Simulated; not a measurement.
# TeSe2: band gap under strain

How does strain move the band edges of TeSe2, database structure, and do the functionals agree on it? States: +5.2 % strain along y alone; +5.4 % strain along z alone.

Program: an electronic-structure code. PAW datasets, plane waves. (Simulation; spin polarisation is off.)

### Step 1. Starting point

The unstrained cell was relaxed with r2SCAN+rVV10; in each strained cell the atoms were relaxed again with r2SCAN+rVV10. Names of k-points are those of the unstrained zone, where strain can split equivalent points. First state: +5.2 % strain along y alone.

Space group C2 (No. 5), monoclinic; a = 7.596 Å, b = 4.481 Å, c = 5.346 Å, β = 91.1° in the conventional setting, 30.32 Å³ an atom. Te has 2 Se at 2.59 Å; Se has 1 Se at 2.43 Å and 1 Te at 2.59 Å.

As a file:

```
CELL_PARAMETERS angstrom
3.79782 -2.24068 0.01194
3.79782 2.24068 0.01194
-0.12008 0.00000 5.34465
ATOMIC_POSITIONS crystal
Te 0.75984 0.24016 0.50000
Se 0.00527 0.76511 0.83877
Se 0.23489 0.99473 0.16123
```

From earlier runs on the unstrained cell: PBE 0.55 eV, r2SCAN 0.77 eV, HSE06 1.17 eV; a = 7.596 Å, b = 4.259 Å, c = 5.346 Å, β = 91.1°.

### Step 2. +5.2 % strain along y alone: PBE

Contents of input.yaml:

```yaml
crystal:
  lattice:
    - [3.7978200919, -2.2406805839, 0.0119417952]
    - [3.7978200919, 2.2406805839, 0.0119417952]
    - [-0.1200773487, 0.0, 5.3446472317]
  atoms:
    - { symbol: Te, position: [0.7598376198, 0.2401623802, 0.5] }
    - { symbol: Se, position: [0.0052743882, 0.7651110079, 0.8387687236] }
    - { symbol: Se, position: [0.2348889921, 0.9947256118, 0.1612312764] }
kpoints:
  mp_grid: { grid: [8, 8, 6] }
  band_path:
    path:
      - [0.0, 0.0, 0.0]
      - [-0.328645684, 0.328645684, 0.0]
      - [-0.671354316, -0.328645684, 0.0]
      - [-0.5, -0.5, 0.0]
      - [-0.5, -0.5, 0.5]
      - [-0.673512873, -0.326487127, 0.5]
      - [-0.326487127, 0.326487127, 0.5]
      - [0.0, 0.0, 0.5]
      - [-0.5, 0.0, 0.5]
      - [-0.6561615857, -0.3438384143, 0.5]
      - [0.385417, -0.385417, 0.5]
      - [0.333333, -0.333333, 0.5]
    npoints: 1
hamiltonian:
  xc: pbe
scf:
  occupations: { method: fermi_dirac, width: 0.02 }
  n_extra_bands: 4
output:
  forces: true
  stress: true
  eigenvalues: true
```

The run is started by

```console
> dft run input.yaml --threads 4 --pin off --max-ram 4608MiB --backend cpu --events-out ev --progress --plain --runs-dir out
```

Further steps of the session: +5.2 % strain along y alone: r2SCAN; +5.2 % strain along y alone: HSE06; +5.4 % strain along z alone: PBE; +5.4 % strain along z alone: r2SCAN; +5.4 % strain along z alone: HSE06.

Before running it: what results should come out?

**Answer**, as computed:

Least gap in eV (negative: overlap), with the change from the unstrained cell in brackets:

| state | volume change (%) | PBE | r2SCAN | HSE06 |
| --- | --- | --- | --- | --- |
| +5.2 % strain along y alone | +5.2 | 0.63 (+0.08) | 0.84 (+0.07) | 1.24 (+0.07) |
| +5.4 % strain along z alone | +5.4 | 0.17 (-0.38) | 0.36 (-0.41) | 0.75 (-0.42) |

What this shows: The largest move of the HSE06 gap in the table is -0.419 eV, under +5.4 % strain along z alone. PBE and HSE06 differ by 0.62 eV on the unstrained gap, and by at most 0.04 eV on its change: PBE follows the response to strain far better than the gap itself. Spin-orbit coupling is left out of the table, though the cell holds Te (Z = 52); in an element this heavy it can shift bands and gaps by tenths of an eV.

Wall time of the runs with 3 atoms in the input: PBE single point (3 runs), 11 to 14 s each; r2SCAN single point (3 runs), 21 to 26 s each; HSE06 single point (3 runs), 4.1 to 4.4 min each. They ran on 4 threads of AMD EPYC 7R43 (Zen 3). This isn't a like-for-like benchmark. The hosts were shared with other jobs. The program was a development build.
